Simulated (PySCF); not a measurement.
# C₃H₁₀O₄S, a cluster of ions: interaction energy, part 2 of 3

PySCF 2.14.0. Atoms count from 0, parts from 1. Earlier steps stand in the parts before.

## (6) Counterpoise and decomposition: 2.79 Å

Job settings and geometry (Å):

```
{"job": {"kind": "inter", "xc": "wB97X-D3(BJ)", "basis": "def2-SVP"}, "charge": 0, "multiplicity": 1, "parts": [{"atoms": "0-12", "charge": 1, "multiplicity": 1}, {"atoms": "13-17", "charge": -1, "multiplicity": 1}]}
C      0.356821     1.008793     0.833665
O      0.460291    -0.389780     0.580321
C      1.433525    -0.753198    -0.398145
C     -0.810744    -1.006475     0.354697
H     -0.241861     1.103345     1.742091
H      1.359349     1.377165     1.044762
H     -0.093602     1.543106    -0.007690
H      2.372671    -0.280300    -0.117115
H      1.122902    -0.466244    -1.406279
H      1.559874    -1.833479    -0.292948
H     -1.278210    -0.635048    -0.561304
H     -1.410314    -0.803703     1.243567
H     -0.624525    -2.081499     0.325567
O     -0.082601    -0.874779     3.053742
S      1.104108    -1.759682     2.924531
O      0.993325    -2.615432     1.723601
O      2.372264    -0.570375     2.381904
H      2.695512    -0.165956     3.186469
```

With the program's defaults for keys left out, this is: wB97X-D3(BJ)/def2-SVP interaction energy, counterpoise and uncorrected, gas phase.

The log of the run:

```text
part 1, own basis, geometry of the cluster: E = -194.5754432739 (as before)

part 2, own basis, geometry of the cluster
coarse grid: 5504 points
cycle   1  E = -623.7989473793  dE =  7.432e-01  |g| = 1.204e+00  |ddm| = 2.795e+00
cycle   2  E = -623.7332994512  dE =  6.565e-02  |g| = 1.371e+00  |ddm| = 1.984e+00
cycle   3  E = -624.0760422234  dE = -3.427e-01  |g| = 7.912e-02  |ddm| = 1.072e+00
cycle   4  E = -624.0769494789  dE = -9.073e-04  |g| = 4.383e-02  |ddm| = 9.134e-02
cycle   5  E = -624.0773131973  dE = -3.637e-04  |g| = 8.147e-03  |ddm| = 3.938e-02
cycle   6  E = -624.0773331865  dE = -1.999e-05  |g| = 1.788e-03  |ddm| = 1.569e-02
cycle   7  E = -624.0773345892  dE = -1.403e-06  |g| = 4.471e-04  |ddm| = 3.908e-03
final grid: 50744 points
cycle   8  E = -624.1732261149  dE = -1.848e-05  |g| = 5.826e-03  |ddm| = 1.907e-02
cycle   9  E = -624.1732261782  dE = -6.339e-08  |g| = 6.021e-03  |ddm| = 8.416e-03
cycle  10  E = -624.1732325211  dE = -6.343e-06  |g| = 4.145e-04  |ddm| = 4.285e-03
cycle  11  E = -624.1732325604  dE = -3.936e-08  |g| = 1.577e-04  |ddm| = 5.714e-04
cycle  12  E = -624.1732325657  dE = -5.283e-09  |g| = 9.197e-05  |ddm| = 2.193e-04
cycle  13  E = -624.1732325675  dE = -1.790e-09  |g| = 9.414e-06  |ddm| = 8.276e-05
cycle  14  E = -624.1732325676  dE = -6.219e-11  |g| = 4.273e-06  |ddm| = 2.677e-05
converged SCF energy = -624.1732325676

part 1, own basis, relaxed alone: E = -194.5758824482 (as before)

part 2, own basis, relaxed alone: E = -624.1790428346 (as before)

cluster
final grid: 143928 points
cycle   1  E = -818.9251840155  dE = -3.408e-02  |g| = 8.373e-02  |ddm| = 9.054e-01
cycle   2  E = -818.9269677487  dE = -1.784e-03  |g| = 6.418e-02  |ddm| = 2.073e-01
cycle   3  E = -818.9277352263  dE = -7.675e-04  |g| = 1.602e-02  |ddm| = 6.077e-02
cycle   4  E = -818.9278196920  dE = -8.447e-05  |g| = 3.440e-03  |ddm| = 3.748e-02
cycle   5  E = -818.9278257382  dE = -6.046e-06  |g| = 7.520e-04  |ddm| = 1.205e-02
cycle   6  E = -818.9278260756  dE = -3.374e-07  |g| = 2.811e-04  |ddm| = 2.768e-03
cycle   7  E = -818.9278261113  dE = -3.568e-08  |g| = 1.944e-04  |ddm| = 9.297e-04
cycle   8  E = -818.9278261205  dE = -9.187e-09  |g| = 4.036e-05  |ddm| = 2.537e-04
cycle   9  E = -818.9278261214  dE = -9.095e-10  |g| = 1.574e-05  |ddm| = 1.176e-04
converged SCF energy = -818.9278261214

part 1 in the basis of the cluster
final grid: 143928 points
cycle   1  E = -194.5767837351  dE = -1.340e-03  |g| = 8.891e-03  |ddm| = 1.468e-01
cycle   2  E = -194.5768286436  dE = -4.491e-05  |g| = 2.626e-03  |ddm| = 1.537e-02
cycle   3  E = -194.5768312840  dE = -2.640e-06  |g| = 2.458e-03  |ddm| = 4.135e-03
cycle   4  E = -194.5768324189  dE = -1.135e-06  |g| = 1.579e-04  |ddm| = 1.644e-03
cycle   5  E = -194.5768324374  dE = -1.845e-08  |g| = 4.549e-05  |ddm| = 4.825e-04
cycle   6  E = -194.5768324380  dE = -6.492e-10  |g| = 9.817e-06  |ddm| = 5.720e-05
converged SCF energy = -194.5768324380

part 2 in the basis of the cluster
final grid: 143928 points
cycle   1  E = -624.1913684056  dE = -1.813e-02  |g| = 4.771e-02  |ddm| = 6.208e-01
cycle   2  E = -624.1929351901  dE = -1.567e-03  |g| = 1.839e-02  |ddm| = 1.351e-01
cycle   3  E = -624.1931043422  dE = -1.692e-04  |g| = 1.669e-02  |ddm| = 4.287e-02
cycle   4  E = -624.1931741141  dE = -6.977e-05  |g| = 1.966e-03  |ddm| = 2.067e-02
cycle   5  E = -624.1931760444  dE = -1.930e-06  |g| = 9.153e-04  |ddm| = 4.201e-03
cycle   6  E = -624.1931763683  dE = -3.240e-07  |g| = 5.246e-04  |ddm| = 2.081e-03
cycle   7  E = -624.1931764374  dE = -6.901e-08  |g| = 5.512e-05  |ddm| = 6.912e-04
cycle   8  E = -624.1931764398  dE = -2.473e-09  |g| = 3.742e-05  |ddm| = 1.879e-04
cycle   9  E = -624.1931764402  dE = -3.415e-10  |g| = 1.488e-05  |ddm| = 4.754e-05
converged SCF energy = -624.1931764402

Interaction energy (kcal/mol)
  counterpoise     -105.340
  uncorrected      -118.725
  dispersion part    -6.308
  deformation         3.956
  binding          -101.384

Decomposition of the uncorrected value (kcal/mol)
  electrostatic    -115.805
  Pauli              26.432
  orbital           -23.044
  dispersion         -6.308

Charge of each part in the cluster: 0.965 -0.965
```

Wall time 73 s (1 thread of Arm Neoverse N1, shared host); peak memory 0.6 GiB.

In short: -105.3 kcal/mol with counterpoise, basis-set superposition error 13.38.

## (7) Counterpoise and decomposition: 2.93 Å

The job, as its differences from that of step 6:

```diff
@@ -14,6 +14,6 @@
 H     -0.624525    -2.081499     0.325567
-O     -0.082601    -0.874779     3.053742
-S      1.104108    -1.759682     2.924531
-O      0.993325    -2.615432     1.723601
-O      2.372264    -0.570375     2.381904
-H      2.695512    -0.165956     3.186469
+O     -0.050410    -0.943274     3.170953
+S      1.136299    -1.828177     3.041742
+O      1.025515    -2.683927     1.840812
+O      2.404455    -0.638870     2.499115
+H      2.727703    -0.234451     3.303680
```

With the program's defaults for keys left out, this is: wB97X-D3(BJ)/def2-SVP interaction energy, counterpoise and uncorrected, gas phase.

The log of the run:

```text
part 1, own basis, geometry of the cluster: E = -194.5754432739 (as before)

part 2, own basis, geometry of the cluster
coarse grid: 5504 points
cycle   1  E = -623.7989473262  dE =  7.432e-01  |g| = 1.204e+00  |ddm| = 2.795e+00
cycle   2  E = -623.7332993261  dE =  6.565e-02  |g| = 1.371e+00  |ddm| = 1.984e+00
cycle   3  E = -624.0760422085  dE = -3.427e-01  |g| = 7.912e-02  |ddm| = 1.072e+00
cycle   4  E = -624.0769494652  dE = -9.073e-04  |g| = 4.383e-02  |ddm| = 9.134e-02
cycle   5  E = -624.0773131841  dE = -3.637e-04  |g| = 8.147e-03  |ddm| = 3.938e-02
cycle   6  E = -624.0773331732  dE = -1.999e-05  |g| = 1.788e-03  |ddm| = 1.569e-02
cycle   7  E = -624.0773345759  dE = -1.403e-06  |g| = 4.471e-04  |ddm| = 3.908e-03
final grid: 50744 points
cycle   8  E = -624.1732261016  dE = -1.848e-05  |g| = 5.826e-03  |ddm| = 1.907e-02
cycle   9  E = -624.1732261650  dE = -6.339e-08  |g| = 6.021e-03  |ddm| = 8.416e-03
cycle  10  E = -624.1732325078  dE = -6.343e-06  |g| = 4.145e-04  |ddm| = 4.285e-03
cycle  11  E = -624.1732325472  dE = -3.936e-08  |g| = 1.577e-04  |ddm| = 5.714e-04
cycle  12  E = -624.1732325525  dE = -5.285e-09  |g| = 9.197e-05  |ddm| = 2.193e-04
cycle  13  E = -624.1732325543  dE = -1.795e-09  |g| = 9.414e-06  |ddm| = 8.276e-05
cycle  14  E = -624.1732325543  dE = -5.411e-11  |g| = 4.273e-06  |ddm| = 2.677e-05
converged SCF energy = -624.1732325543

part 1, own basis, relaxed alone: E = -194.5758824482 (as before)

part 2, own basis, relaxed alone: E = -624.1790428346 (as before)

cluster
final grid: 143928 points
cycle   1  E = -818.9274890563  dE = -3.104e-02  |g| = 7.763e-02  |ddm| = 8.493e-01
cycle   2  E = -818.9292319591  dE = -1.743e-03  |g| = 5.815e-02  |ddm| = 2.012e-01
cycle   3  E = -818.9298733861  dE = -6.414e-04  |g| = 1.560e-02  |ddm| = 5.739e-02
cycle   4  E = -818.9299564277  dE = -8.304e-05  |g| = 3.236e-03  |ddm| = 3.819e-02
cycle   5  E = -818.9299621497  dE = -5.722e-06  |g| = 7.848e-04  |ddm| = 1.219e-02
cycle   6  E = -818.9299624527  dE = -3.030e-07  |g| = 4.239e-04  |ddm| = 2.732e-03
cycle   7  E = -818.9299625061  dE = -5.337e-08  |g| = 2.281e-04  |ddm| = 9.383e-04
cycle   8  E = -818.9299625202  dE = -1.409e-08  |g| = 3.358e-05  |ddm| = 3.963e-04
cycle   9  E = -818.9299625209  dE = -7.940e-10  |g| = 2.140e-05  |ddm| = 1.179e-04
converged SCF energy = -818.9299625209

part 1 in the basis of the cluster
final grid: 143928 points
cycle   1  E = -194.5766351249  dE = -1.192e-03  |g| = 8.594e-03  |ddm| = 1.325e-01
cycle   2  E = -194.5766780204  dE = -4.290e-05  |g| = 2.648e-03  |ddm| = 1.422e-02
cycle   3  E = -194.5766805785  dE = -2.558e-06  |g| = 2.468e-03  |ddm| = 4.236e-03
cycle   4  E = -194.5766817319  dE = -1.153e-06  |g| = 1.507e-04  |ddm| = 1.680e-03
cycle   5  E = -194.5766817474  dE = -1.551e-08  |g| = 5.355e-05  |ddm| = 4.480e-04
cycle   6  E = -194.5766817483  dE = -8.650e-10  |g| = 8.851e-06  |ddm| = 6.457e-05
converged SCF energy = -194.5766817483

part 2 in the basis of the cluster
final grid: 143928 points
cycle   1  E = -624.1898803138  dE = -1.664e-02  |g| = 4.528e-02  |ddm| = 5.669e-01
cycle   2  E = -624.1913597153  dE = -1.479e-03  |g| = 1.718e-02  |ddm| = 1.278e-01
cycle   3  E = -624.1915216219  dE = -1.619e-04  |g| = 1.585e-02  |ddm| = 4.194e-02
cycle   4  E = -624.1915850775  dE = -6.346e-05  |g| = 1.895e-03  |ddm| = 1.974e-02
cycle   5  E = -624.1915868929  dE = -1.815e-06  |g| = 8.988e-04  |ddm| = 4.086e-03
cycle   6  E = -624.1915872063  dE = -3.134e-07  |g| = 4.998e-04  |ddm| = 2.022e-03
cycle   7  E = -624.1915872696  dE = -6.328e-08  |g| = 5.303e-05  |ddm| = 6.649e-04
cycle   8  E = -624.1915872718  dE = -2.281e-09  |g| = 3.722e-05  |ddm| = 1.805e-04
cycle   9  E = -624.1915872722  dE = -3.475e-10  |g| = 1.424e-05  |ddm| = 4.778e-05
converged SCF energy = -624.1915872722

Interaction energy (kcal/mol)
  counterpoise     -106.980
  uncorrected      -119.273
  dispersion part    -5.516
  deformation         3.956
  binding          -103.024

Decomposition of the uncorrected value (kcal/mol)
  electrostatic    -107.823
  Pauli              15.096
  orbital           -21.030
  dispersion         -5.516

Charge of each part in the cluster: 0.968 -0.968
```

Wall time 73 s (1 thread of Arm Neoverse N1, shared host); peak memory 0.59 GiB.

In short: -107.0 kcal/mol with counterpoise, basis-set superposition error 12.29.

## (8) Counterpoise and decomposition: 3.07 Å

The job, as its differences from that of step 7:

```diff
@@ -14,6 +14,6 @@
 H     -0.624525    -2.081499     0.325567
-O     -0.050410    -0.943274     3.170953
-S      1.136299    -1.828177     3.041742
-O      1.025515    -2.683927     1.840812
-O      2.404455    -0.638870     2.499115
-H      2.727703    -0.234451     3.303680
+O     -0.018219    -1.011769     3.288163
+S      1.168490    -1.896673     3.158952
+O      1.057706    -2.752422     1.958022
+O      2.436646    -0.707366     2.616325
+H      2.759894    -0.302946     3.420890
```

Level: wB97X-D3(BJ)/def2-SVP interaction energy, counterpoise and uncorrected, gas phase.

The log of the run:

```text
part 1, own basis, geometry of the cluster: E = -194.5754432739 (as before)

part 2, own basis, geometry of the cluster
coarse grid: 5504 points
cycle   1  E = -623.7989472838  dE =  7.432e-01  |g| = 1.204e+00  |ddm| = 2.795e+00
cycle   2  E = -623.7332992330  dE =  6.565e-02  |g| = 1.371e+00  |ddm| = 1.984e+00
cycle   3  E = -624.0760422134  dE = -3.427e-01  |g| = 7.912e-02  |ddm| = 1.072e+00
cycle   4  E = -624.0769494686  dE = -9.073e-04  |g| = 4.383e-02  |ddm| = 9.134e-02
cycle   5  E = -624.0773131874  dE = -3.637e-04  |g| = 8.147e-03  |ddm| = 3.938e-02
cycle   6  E = -624.0773331765  dE = -1.999e-05  |g| = 1.789e-03  |ddm| = 1.569e-02
cycle   7  E = -624.0773345793  dE = -1.403e-06  |g| = 4.471e-04  |ddm| = 3.908e-03
final grid: 50744 points
cycle   8  E = -624.1732261028  dE = -1.848e-05  |g| = 5.826e-03  |ddm| = 1.907e-02
cycle   9  E = -624.1732261662  dE = -6.338e-08  |g| = 6.021e-03  |ddm| = 8.416e-03
cycle  10  E = -624.1732325091  dE = -6.343e-06  |g| = 4.145e-04  |ddm| = 4.285e-03
cycle  11  E = -624.1732325485  dE = -3.935e-08  |g| = 1.577e-04  |ddm| = 5.714e-04
cycle  12  E = -624.1732325537  dE = -5.283e-09  |g| = 9.197e-05  |ddm| = 2.193e-04
cycle  13  E = -624.1732325555  dE = -1.798e-09  |g| = 9.414e-06  |ddm| = 8.276e-05
cycle  14  E = -624.1732325556  dE = -5.525e-11  |g| = 4.275e-06  |ddm| = 2.677e-05
converged SCF energy = -624.1732325556

part 1, own basis, relaxed alone: E = -194.5758824482 (as before)

part 2, own basis, relaxed alone: E = -624.1790428346 (as before)

cluster
final grid: 143928 points
cycle   1  E = -818.9258936788  dE = -2.836e-02  |g| = 7.283e-02  |ddm| = 8.032e-01
cycle   2  E = -818.9276035453  dE = -1.710e-03  |g| = 5.366e-02  |ddm| = 1.980e-01
cycle   3  E = -818.9281607983  dE = -5.573e-04  |g| = 1.518e-02  |ddm| = 5.529e-02
cycle   4  E = -818.9282433688  dE = -8.257e-05  |g| = 3.111e-03  |ddm| = 3.955e-02
cycle   5  E = -818.9282489588  dE = -5.590e-06  |g| = 8.643e-04  |ddm| = 1.259e-02
cycle   6  E = -818.9282492492  dE = -2.904e-07  |g| = 5.440e-04  |ddm| = 2.694e-03
cycle   7  E = -818.9282493321  dE = -8.289e-08  |g| = 1.940e-04  |ddm| = 1.078e-03
cycle   8  E = -818.9282493447  dE = -1.257e-08  |g| = 3.820e-05  |ddm| = 4.517e-04
cycle   9  E = -818.9282493454  dE = -7.710e-10  |g| = 2.609e-05  |ddm| = 1.126e-04
converged SCF energy = -818.9282493454

part 1 in the basis of the cluster
final grid: 143928 points
cycle   1  E = -194.5764963227  dE = -1.053e-03  |g| = 8.210e-03  |ddm| = 1.143e-01
cycle   2  E = -194.5765361664  dE = -3.984e-05  |g| = 2.574e-03  |ddm| = 1.339e-02
cycle   3  E = -194.5765385204  dE = -2.354e-06  |g| = 2.387e-03  |ddm| = 4.311e-03
cycle   4  E = -194.5765396005  dE = -1.080e-06  |g| = 1.405e-04  |ddm| = 1.645e-03
cycle   5  E = -194.5765396130  dE = -1.253e-08  |g| = 5.508e-05  |ddm| = 4.026e-04
cycle   6  E = -194.5765396140  dE = -9.155e-10  |g| = 8.306e-06  |ddm| = 6.775e-05
converged SCF energy = -194.5765396140

part 2 in the basis of the cluster
final grid: 143928 points
cycle   1  E = -624.1884095002  dE = -1.517e-02  |g| = 4.269e-02  |ddm| = 5.241e-01
cycle   2  E = -624.1897911574  dE = -1.382e-03  |g| = 1.598e-02  |ddm| = 1.223e-01
cycle   3  E = -624.1899450859  dE = -1.539e-04  |g| = 1.494e-02  |ddm| = 4.153e-02
cycle   4  E = -624.1900018909  dE = -5.681e-05  |g| = 1.806e-03  |ddm| = 1.884e-02
cycle   5  E = -624.1900035711  dE = -1.680e-06  |g| = 8.728e-04  |ddm| = 3.948e-03
cycle   6  E = -624.1900038686  dE = -2.975e-07  |g| = 4.709e-04  |ddm| = 1.951e-03
cycle   7  E = -624.1900039252  dE = -5.655e-08  |g| = 5.076e-05  |ddm| = 6.295e-04
cycle   8  E = -624.1900039273  dE = -2.070e-09  |g| = 3.698e-05  |ddm| = 1.737e-04
cycle   9  E = -624.1900039276  dE = -3.431e-10  |g| = 1.333e-05  |ddm| = 4.760e-05
converged SCF energy = -624.1900039276

Interaction energy (kcal/mol)
  counterpoise     -106.255
  uncorrected      -117.466
  dispersion part    -4.783
  deformation         3.956
  binding          -102.300

Decomposition of the uncorrected value (kcal/mol)
  electrostatic    -101.795
  Pauli               8.388
  orbital           -19.275
  dispersion         -4.783

Charge of each part in the cluster: 0.971 -0.971
```

It took 68 s on 1 thread of Arm Neoverse N1, shared host; peak memory 0.68 GiB.

In short: -106.3 kcal/mol with counterpoise, basis-set superposition error 11.21.

## (9) Interaction energy: 3.49 Å

The job, as its differences from that of step 8:

```diff
@@ -14,6 +14,6 @@
 H     -0.624525    -2.081499     0.325567
-O     -0.018219    -1.011769     3.288163
-S      1.168490    -1.896673     3.158952
-O      1.057706    -2.752422     1.958022
-O      2.436646    -0.707366     2.616325
-H      2.759894    -0.302946     3.420890
+O      0.078353    -1.217254     3.639795
+S      1.265063    -2.102158     3.510584
+O      1.154279    -2.957908     2.309654
+O      2.533219    -0.912851     2.967957
+H      2.856466    -0.508431     3.772522
```

Method: wB97X-D3(BJ)/def2-SVP interaction energy, counterpoise and uncorrected, gas phase.

The log of the run:

```text
part 1, own basis, geometry of the cluster: E = -194.5754432739 (as before)

part 2, own basis, geometry of the cluster: E = -624.1732325849 (as before)

part 1, own basis, relaxed alone: E = -194.5758824482 (as before)

part 2, own basis, relaxed alone: E = -624.1790428346 (as before)

cluster
final grid: 143928 points
cycle   1  E = -818.9104147670  dE = -2.069e-02  |g| = 6.181e-02  |ddm| = 6.980e-01
cycle   2  E = -818.9119205399  dE = -1.506e-03  |g| = 4.540e-02  |ddm| = 1.964e-01
cycle   3  E = -818.9123433944  dE = -4.229e-04  |g| = 1.326e-02  |ddm| = 5.220e-02
cycle   4  E = -818.9124216375  dE = -7.824e-05  |g| = 2.862e-03  |ddm| = 4.541e-02
cycle   5  E = -818.9124273480  dE = -5.710e-06  |g| = 9.284e-04  |ddm| = 1.507e-02
cycle   6  E = -818.9124276280  dE = -2.800e-07  |g| = 5.826e-04  |ddm| = 2.669e-03
cycle   7  E = -818.9124277329  dE = -1.050e-07  |g| = 1.377e-04  |ddm| = 1.436e-03
cycle   8  E = -818.9124277412  dE = -8.276e-09  |g| = 4.446e-05  |ddm| = 4.381e-04
cycle   9  E = -818.9124277420  dE = -7.667e-10  |g| = 2.407e-05  |ddm| = 1.039e-04
converged SCF energy = -818.9124277420

part 1 in the basis of the cluster
final grid: 143928 points
cycle   1  E = -194.5760651621  dE = -6.213e-04  |g| = 6.252e-03  |ddm| = 7.424e-02
cycle   2  E = -194.5760887474  dE = -2.359e-05  |g| = 1.854e-03  |ddm| = 1.292e-02
cycle   3  E = -194.5760899406  dE = -1.193e-06  |g| = 1.711e-03  |ddm| = 3.877e-03
cycle   4  E = -194.5760904813  dE = -5.407e-07  |g| = 9.214e-05  |ddm| = 1.159e-03
cycle   5  E = -194.5760904861  dE = -4.826e-09  |g| = 3.893e-05  |ddm| = 2.412e-04
cycle   6  E = -194.5760904866  dE = -4.832e-10  |g| = 5.912e-06  |ddm| = 5.256e-05
converged SCF energy = -194.5760904866

part 2 in the basis of the cluster
final grid: 143928 points
cycle   1  E = -624.1838345355  dE = -1.060e-02  |g| = 3.371e-02  |ddm| = 4.467e-01
cycle   2  E = -624.1848390878  dE = -1.005e-03  |g| = 1.227e-02  |ddm| = 1.131e-01
cycle   3  E = -624.1849583493  dE = -1.193e-04  |g| = 1.162e-02  |ddm| = 4.195e-02
cycle   4  E = -624.1849934817  dE = -3.513e-05  |g| = 1.444e-03  |ddm| = 1.590e-02
cycle   5  E = -624.1849946409  dE = -1.159e-06  |g| = 7.360e-04  |ddm| = 3.410e-03
cycle   6  E = -624.1849948568  dE = -2.159e-07  |g| = 3.551e-04  |ddm| = 1.635e-03
cycle   7  E = -624.1849948893  dE = -3.256e-08  |g| = 4.122e-05  |ddm| = 4.792e-04
cycle   8  E = -624.1849948907  dE = -1.343e-09  |g| = 3.258e-05  |ddm| = 1.504e-04
cycle   9  E = -624.1849948909  dE = -2.685e-10  |g| = 9.736e-06  |ddm| = 4.202e-05
converged SCF energy = -624.1849948909

Interaction energy (kcal/mol)
  counterpoise      -97.972
  uncorrected      -105.759
  dispersion part    -3.003
  deformation         3.956
  binding           -94.016

Decomposition of the uncorrected value (kcal/mol)
  electrostatic     -89.644
  Pauli               1.131
  orbital           -14.244
  dispersion         -3.003

Charge of each part in the cluster: 0.979 -0.979
```

It took 64 s on 1 thread of Arm Neoverse N1, shared host; peak memory 0.68 GiB.

Counterpoise interaction energy: -97.97 kcal/mol.

## (10) Interaction energy: 4.18 Å

The job, as its differences from that of step 9:

```diff
@@ -14,6 +14,6 @@
 H     -0.624525    -2.081499     0.325567
-O      0.078353    -1.217254     3.639795
-S      1.265063    -2.102158     3.510584
-O      1.154279    -2.957908     2.309654
-O      2.533219    -0.912851     2.967957
-H      2.856466    -0.508431     3.772522
+O      0.239307    -1.559730     4.225848
+S      1.426017    -2.444633     4.096636
+O      1.315233    -3.300383     2.895707
+O      2.694173    -1.255326     3.554010
+H      3.017420    -0.850907     4.358575
```

Level: wB97X-D3(BJ)/def2-SVP interaction energy, counterpoise and uncorrected, gas phase.

The log of the run:

```text
part 1, own basis, geometry of the cluster: E = -194.5754432739 (as before)

part 2, own basis, geometry of the cluster: E = -624.1732325849 (as before)

part 1, own basis, relaxed alone: E = -194.5758824482 (as before)

part 2, own basis, relaxed alone: E = -624.1790428346 (as before)

cluster
final grid: 143928 points
cycle   1  E = -818.8798563885  dE = -8.998e-03  |g| = 4.592e-02  |ddm| = 5.230e-01
cycle   2  E = -818.8805818830  dE = -7.255e-04  |g| = 3.667e-02  |ddm| = 1.685e-01
cycle   3  E = -818.8808566460  dE = -2.748e-04  |g| = 8.448e-03  |ddm| = 4.242e-02
cycle   4  E = -818.8808998275  dE = -4.318e-05  |g| = 2.174e-03  |ddm| = 4.203e-02
cycle   5  E = -818.8809049623  dE = -5.135e-06  |g| = 7.868e-04  |ddm| = 1.930e-02
cycle   6  E = -818.8809051612  dE = -1.989e-07  |g| = 3.815e-04  |ddm| = 2.296e-03
cycle   7  E = -818.8809052229  dE = -6.168e-08  |g| = 8.062e-05  |ddm| = 1.569e-03
cycle   8  E = -818.8809052261  dE = -3.230e-09  |g| = 3.734e-05  |ddm| = 3.263e-04
cycle   9  E = -818.8809052265  dE = -4.470e-10  |g| = 1.389e-05  |ddm| = 8.287e-05
converged SCF energy = -818.8809052265

part 1 in the basis of the cluster
final grid: 143928 points
cycle   1  E = -194.5755668161  dE = -1.238e-04  |g| = 2.309e-03  |ddm| = 7.297e-02
cycle   2  E = -194.5755697221  dE = -2.906e-06  |g| = 4.889e-04  |ddm| = 8.314e-03
cycle   3  E = -194.5755698121  dE = -8.995e-08  |g| = 4.075e-04  |ddm| = 1.476e-03
cycle   4  E = -194.5755698413  dE = -2.927e-08  |g| = 2.307e-05  |ddm| = 2.482e-04
cycle   5  E = -194.5755698416  dE = -2.691e-10  |g| = 8.385e-06  |ddm| = 5.329e-05
converged SCF energy = -194.5755698416

part 2 in the basis of the cluster
final grid: 143928 points
cycle   1  E = -624.1770180145  dE = -3.785e-03  |g| = 1.735e-02  |ddm| = 3.417e-01
cycle   2  E = -624.1773487986  dE = -3.308e-04  |g| = 5.976e-03  |ddm| = 8.918e-02
cycle   3  E = -624.1773887260  dE = -3.993e-05  |g| = 5.344e-03  |ddm| = 3.460e-02
cycle   4  E = -624.1773958488  dE = -7.123e-06  |g| = 6.684e-04  |ddm| = 7.883e-03
cycle   5  E = -624.1773961465  dE = -2.978e-07  |g| = 3.703e-04  |ddm| = 1.922e-03
cycle   6  E = -624.1773961973  dE = -5.077e-08  |g| = 1.348e-04  |ddm| = 7.519e-04
cycle   7  E = -624.1773962021  dE = -4.792e-09  |g| = 2.047e-05  |ddm| = 1.814e-04
cycle   8  E = -624.1773962024  dE = -2.890e-10  |g| = 1.706e-05  |ddm| = 7.447e-05
converged SCF energy = -624.1773962024

Interaction energy (kcal/mol)
  counterpoise      -81.591
  uncorrected       -84.283
  dispersion part    -1.308
  deformation         3.956
  binding           -77.635

Decomposition of the uncorrected value (kcal/mol)
  electrostatic     -76.654
  Pauli              -0.017
  orbital            -6.304
  dispersion         -1.308

Charge of each part in the cluster: 0.989 -0.989
```

It took 59 s on 1 thread of Arm Neoverse N1, shared host; peak memory 0.68 GiB.

In short: -81.59 kcal/mol with counterpoise, basis-set superposition error 2.69.

[end of part 2 of 3]
